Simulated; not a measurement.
# CH3BF2O: a reaction over two bond lengths

Aim: map the energy of CH3BF2O over two coordinates, and find its wells, ridges and stiffness.

Program: an electronic-structure code. Level of theory: RKS r2SCAN0-D4/def2-SVP. These are calculated values, not measurements.

**1. Reference run: CH3BF2O, relaxed**

The input, input.yaml:

```yaml
crystal:
  periodic: [false, false, false]
  atoms:
    - { symbol: B, position_ang: [-0.566008, -0.766095, 0.274892] }
    - { symbol: F, position_ang: [0.136166, -0.260216, 1.713804] }
    - { symbol: O, position_ang: [0.20074, -0.911502, -0.806946] }
    - { symbol: C, position_ang: [0.431613, 0.560371, -0.57309] }
    - { symbol: H, position_ang: [0.266042, 0.543976, 0.807361] }
    - { symbol: F, position_ang: [-1.816547, -1.097718, 0.519112] }
    - { symbol: H, position_ang: [1.516678, 0.769076, -0.653842] }
    - { symbol: H, position_ang: [-0.168583, 1.162009, -1.281291] }
basis:
  gaussian: { orbitals: def2-SVP }
hamiltonian:
  xc: { name: r2SCAN0 }
  dispersion: d4
output:
  forces: true
relax:
  f_tol: 0.02
  max_steps: 120
  constraints:
    - { distance: [1, 4] }
    - { distance: [0, 3] }
    - { distance: [0, 1] }
    - { distance: [3, 4] }
  escape_saddle: false
```

Started as:

```sh
> dft run input.yaml --threads 1 --pin off --max-ram 2560MiB --backend cpu --events-out ev --progress --plain --runs-dir out
```

The log of the run, cut to the lines that bear on the results:

```text
Warning: RAYON_NUM_THREADS=1 ignored (pool sized by the plan → 1); use --threads N
[...]
Functional definition: r2SCAN0
[...]
921 factors; integrals over basis functions are off by at most 3.8e-4 eV
[...]
mean field -9230.93290565 eV, -339.2305273317 hartree, gradient 7.7e-5 eV, S^2 0.000000; 0 other end points of the search recorded, 0 dependent functions left out
[...]
reference -9230.93291189 eV, -339.2305275609 hartree; 20, 20 occupied and 65, 65 virtual orbitals, 921 factors
relax step   1: F+E_penalty+E_count = -9230.96348474 eV  Δ(F+E_penalty+E_count) = +0.000e0 eV  max|allowed force component| = 9.676e-1 eV/Å  Δτ_max = 0.0000 Å  (26 SCF iters, accepted)
[...]
relax step   4: F+E_penalty+E_count = -9231.00085014 eV  Δ(F+E_penalty+E_count) = -3.740e-4 eV  max|allowed force component| = 2.215e-2 eV/Å  Δτ_max = 0.0030 Å  (23 SCF iters, accepted)
[...]
relax step   5: F+E_penalty+E_count = -9231.00094223 eV  Δ(F+E_penalty+E_count) = -9.210e-5 eV  max|allowed force component| = 2.582e-3 eV/Å  Δτ_max = 0.0024 Å  (22 SCF iters, accepted)
  distance F 1 - H 4 held at 1.218701 Å   reaction = -2.1162e0 eV/Å
  distance B 0 - C 3 held at 1.863822 Å   reaction = -7.2357e-3 eV/Å
  distance B 0 - F 1 held at 1.679116 Å   reaction = +2.4284e0 eV/Å
  distance C 3 - H 4 held at 1.390441 Å   reaction = +1.3356e0 eV/Å
921 factors; integrals over basis functions are off by at most 3.5e-4 eV
mean field -9230.97031786 eV, -339.2319022048 hartree, gradient 2.2e-5 eV, S^2 0.000000; 1 other end points of the search recorded, 0 dependent functions left out
[...]
reference -9230.97032410 eV, -339.2319024343 hartree; 20, 20 occupied and 65, 65 virtual orbitals, 921 factors
Total energy: -9231.00094848 eV, -339.2330278594 hartree
Atom 0 at    -0.566147    -0.774439     0.267075 Å, force     1.002721     0.734789     2.084755 eV/Å
Atom 1 at     0.130612    -0.263288     1.706755 Å, force    -1.246482    -2.157828    -0.528136 eV/Å
Atom 2 at     0.197441    -0.891357    -0.791775 Å, force     0.000688    -0.002582    -0.001262 eV/Å
Atom 3 at     0.431151     0.559967    -0.568743 Å, force    -0.152427    -0.001058     1.324832 eV/Å
Atom 4 at     0.267380     0.552764     0.812002 Å, force     0.393743     1.423740    -2.878369 eV/Å
Atom 5 at    -1.799532    -1.090427     0.511115 Å, force     0.001974     0.001541     0.001402 eV/Å
Atom 6 at     1.502057     0.757367    -0.665372 Å, force     0.000756     0.001046    -0.001265 eV/Å
Atom 7 at    -0.162861     1.149314    -1.271057 Å, force    -0.000972     0.000354    -0.001956 eV/Å
Dipole moment:     0.057220     0.272506    -0.170057 e Å
```

Run time: 14 s. Hardware: 1 thread of Intel Xeon 6975P-C (Granite Rapids), shared host; peak memory 0.2 GiB.

Step by step:

```
step  energy from step 1 (eV)  largest force component (eV/Å)
   1                   0.0000                          0.9676
   2                  -0.0305                          0.4521
   3                  -0.0370                          0.0804
   4                  -0.0374                          0.0222
   5                  -0.0375                          0.0026
```

Distances of close pairs at the start and the end, largest changes first:

```
 bond  before (Å)  after (Å)  change (Å)
B1–O3       1.334      1.311      -0.023
O3–C4       1.508      1.487      -0.021
B1–F6       1.317      1.296      -0.020
C4–H7       1.108      1.093      -0.015
C4–H8       1.106      1.092      -0.014
```

**2. Plan of the scan**

- distance F2–H5 (bond that forms): 10 values from 0.819 to 2.319 Å
- distance C4–H5 (bond that breaks): 10 values from 0.963 to 2.763 Å

Relaxed at each point: all other coordinates. Energies count from a guessed transition structure relaxed with its forming and breaking bonds held. Points are written as (first, second).

Of the runs on the grid, 3 are shown in the steps below; the others differ only in the two coordinates.

**3. Point (2.319 Å, 1.419 Å)**

The input, input.yaml:

```yaml
crystal:
  periodic: [false, false, false]
  atoms:
    - { symbol: B, position_ang: [-0.774621, -0.893826, 0.530983] }
    - { symbol: F, position_ang: [-0.588917, -0.354621, 1.721941] }
    - { symbol: O, position_ang: [-0.23832, -0.466874, -0.614856] }
    - { symbol: C, position_ang: [0.603139, 0.642192, -0.631053] }
    - { symbol: H, position_ang: [0.777421, 1.192665, 0.665159] }
    - { symbol: F, position_ang: [-1.565997, -1.94095, 0.529406] }
    - { symbol: H, position_ang: [1.607413, 0.371106, -0.967685] }
    - { symbol: H, position_ang: [0.179981, 1.45021, -1.233894] }
basis:
  gaussian: { orbitals: def2-SVP }
hamiltonian:
  xc: { name: r2SCAN0 }
  dispersion: d4
output:
  forces: true
relax:
  f_tol: 0.02
  max_steps: 50
  escape_saddle: false
  constraints: [{ distance: [1, 4] }, { distance: [3, 4] }]
scf:
  lower_state_search: "off"
```

Started as:

```sh
> dft run input.yaml --threads 1 --pin off --max-ram 2560MiB --backend cpu --events-out ev --progress --plain --runs-dir out
```

The log of the run, cut to the lines that bear on the results:

```text
Warning: RAYON_NUM_THREADS=1 ignored (pool sized by the plan → 1); use --threads N
[...]
[... 1 set-up line as earlier in the session ...]
[...]
915 factors; integrals over basis functions are off by at most 3.2e-4 eV
[...]
mean field -9233.81507873 eV, -339.3364452385 hartree, gradient 1.4e-6 eV, S^2 0.000000; 0 other end points of the search recorded, 0 dependent functions left out
[...]
reference -9233.81508549 eV, -339.3364454872 hartree; 20, 20 occupied and 65, 65 virtual orbitals, 915 factors
relax step   1: F+E_penalty+E_count = -9233.84870479 eV  Δ(F+E_penalty+E_count) = +0.000e0 eV  max|allowed force component| = 4.406e-1 eV/Å  Δτ_max = 0.0000 Å  (15 SCF iters, accepted)
[...]
relax step   5: F+E_penalty+E_count = -9233.88458367 eV  Δ(F+E_penalty+E_count) = -4.625e-6 eV  max|allowed force component| = 3.563e-2 eV/Å  Δτ_max = 0.0032 Å  (13 SCF iters, accepted)
[...]
  distance C 3 - H 4 held at 1.419000 Å   reaction = +4.6014e0 eV/Å
Total energy: -9233.88467434 eV, -339.3390028302 hartree
Atom 0 at    -0.789090    -0.908421     0.549407 Å, force     0.000475     0.000991    -0.001712 eV/Å
Atom 1 at    -0.580287    -0.342901     1.722177 Å, force    -0.067777    -0.077368     0.050893 eV/Å
Atom 2 at    -0.233269    -0.450394    -0.574779 Å, force    -0.002382    -0.002671     0.003178 eV/Å
Atom 3 at     0.609367     0.651644    -0.626145 Å, force     0.576831     1.797957     4.195931 eV/Å
Atom 4 at     0.786811     1.205596     0.668154 Å, force    -0.507625    -1.719581    -4.249453 eV/Å
Atom 5 at    -1.573957    -1.960351     0.493709 Å, force     0.000871     0.000886     0.000023 eV/Å
Atom 6 at     1.602012     0.364344    -0.983570 Å, force    -0.001820     0.001075     0.000281 eV/Å
Atom 7 at     0.178513     1.440384    -1.248951 Å, force     0.001428    -0.001289     0.000860 eV/Å
Dipole moment:     0.266196     0.314685    -0.151687 e Å
Checks for a lower state left out: stability, starts, cluster_reference, orbital_swaps, neighbouring_geometries, increment
```

Wall time 11 s (1 thread of Intel Xeon 6975P-C (Granite Rapids), shared host); peak memory 0.17 GiB.

The steps of the relaxation:

```
step  energy from step 1 (eV)  largest force component (eV/Å)
   1                   0.0000                          0.4406
   2                  -0.0243                          0.3176
   3                  -0.0354                          0.1131
   4                  -0.0359                          0.0471
   5                  -0.0359                          0.0356
   6                  -0.0360                          0.0032
```

Distances of close pairs at the start and the end, largest changes first:

```
 bond  before (Å)  after (Å)  change (Å)
O3–C4       1.392      1.388      -0.004
B1–F2       1.320      1.319      -0.002
B1–F6       1.313      1.314      +0.001
B1–O3       1.335      1.335      -0.000
C4–H7       1.093      1.093      +0.000
C4–H8       1.093      1.093      +0.000
```

That is −278 kJ/mol from the zero.

**4. Grid point (2.319 Å, 1.078 Å)**

The input, input.yaml:

```yaml
crystal:
  periodic: [false, false, false]
  atoms:
    - { symbol: B, position_ang: [-0.76979, -0.88315, 0.548088] }
    - { symbol: F, position_ang: [-0.568784, -0.325536, 1.732265] }
    - { symbol: O, position_ang: [-0.239571, -0.464397, -0.59965] }
    - { symbol: C, position_ang: [0.607014, 0.664643, -0.561098] }
    - { symbol: H, position_ang: [0.735581, 1.07815, 0.426103] }
    - { symbol: F, position_ang: [-1.563514, -1.928416, 0.567688] }
    - { symbol: H, position_ang: [1.604035, 0.396591, -0.925309] }
    - { symbol: H, position_ang: [0.195128, 1.462015, -1.188085] }
basis:
  gaussian: { orbitals: def2-SVP }
hamiltonian:
  xc: { name: r2SCAN0 }
  dispersion: d4
output:
  forces: true
relax:
  f_tol: 0.02
  max_steps: 50
  escape_saddle: false
  constraints: [{ distance: [1, 4] }, { distance: [3, 4] }]
scf:
  lower_state_search: "off"
```

Started as:

```sh
> dft run input.yaml --threads 1 --pin off --max-ram 2560MiB --backend cpu --events-out ev --progress --plain --runs-dir out
```

The log of the run, cut to the lines that bear on the results:

```text
Warning: RAYON_NUM_THREADS=1 ignored (pool sized by the plan → 1); use --threads N
[...]
[... 1 set-up line as earlier in the session ...]
[...]
914 factors; integrals over basis functions are off by at most 2.9e-4 eV
[...]
mean field -9234.81085532 eV, -339.3730393535 hartree, gradient 5.7e-6 eV, S^2 0.000000; 0 other end points of the search recorded, 0 dependent functions left out
[...]
reference -9234.81086204 eV, -339.3730396005 hartree; 20, 20 occupied and 65, 65 virtual orbitals, 914 factors
relax step   1: F+E_penalty+E_count = -9234.84224494 eV  Δ(F+E_penalty+E_count) = +0.000e0 eV  max|allowed force component| = 5.253e-1 eV/Å  Δτ_max = 0.0000 Å  (14 SCF iters, accepted)
[...]
relax step   4: F+E_penalty+E_count = -9234.88911513 eV  Δ(F+E_penalty+E_count) = -1.391e-4 eV  max|allowed force component| = 2.710e-2 eV/Å  Δτ_max = 0.0017 Å  (14 SCF iters, accepted)
[...]
  distance C 3 - H 4 held at 1.078000 Å   reaction = -6.2307e-1 eV/Å
Total energy: -9234.88914277 eV, -339.3759163640 hartree
Atom 0 at    -0.783576    -0.896165     0.569420 Å, force     0.001482     0.001437    -0.001645 eV/Å
Atom 1 at    -0.566285    -0.320312     1.740407 Å, force    -0.038612    -0.041728     0.037665 eV/Å
Atom 2 at    -0.230348    -0.441069    -0.553295 Å, force    -0.001456    -0.001422     0.001824 eV/Å
Atom 3 at     0.619212     0.681655    -0.557415 Å, force    -0.067977    -0.231469    -0.574240 eV/Å
Atom 4 at     0.738394     1.084221     0.435469 Å, force     0.107299     0.274036     0.535724 eV/Å
Atom 5 at    -1.571328    -1.947376     0.531471 Å, force     0.000440     0.000523    -0.000168 eV/Å
Atom 6 at     1.597881     0.389627    -0.952332 Å, force    -0.001319    -0.000171     0.000295 eV/Å
Atom 7 at     0.196149     1.449320    -1.213723 Å, force     0.000143    -0.001205     0.000544 eV/Å
Dipole moment:     0.301086     0.369289    -0.117559 e Å
Checks for a lower state left out: stability, starts, cluster_reference, orbital_swaps, neighbouring_geometries, increment
```

Run time: 9 s. Hardware: 1 thread of Intel Xeon 6975P-C (Granite Rapids), shared host; peak memory 0.17 GiB.

That is −375 kJ/mol from the zero.

[end of part 1 of 2]
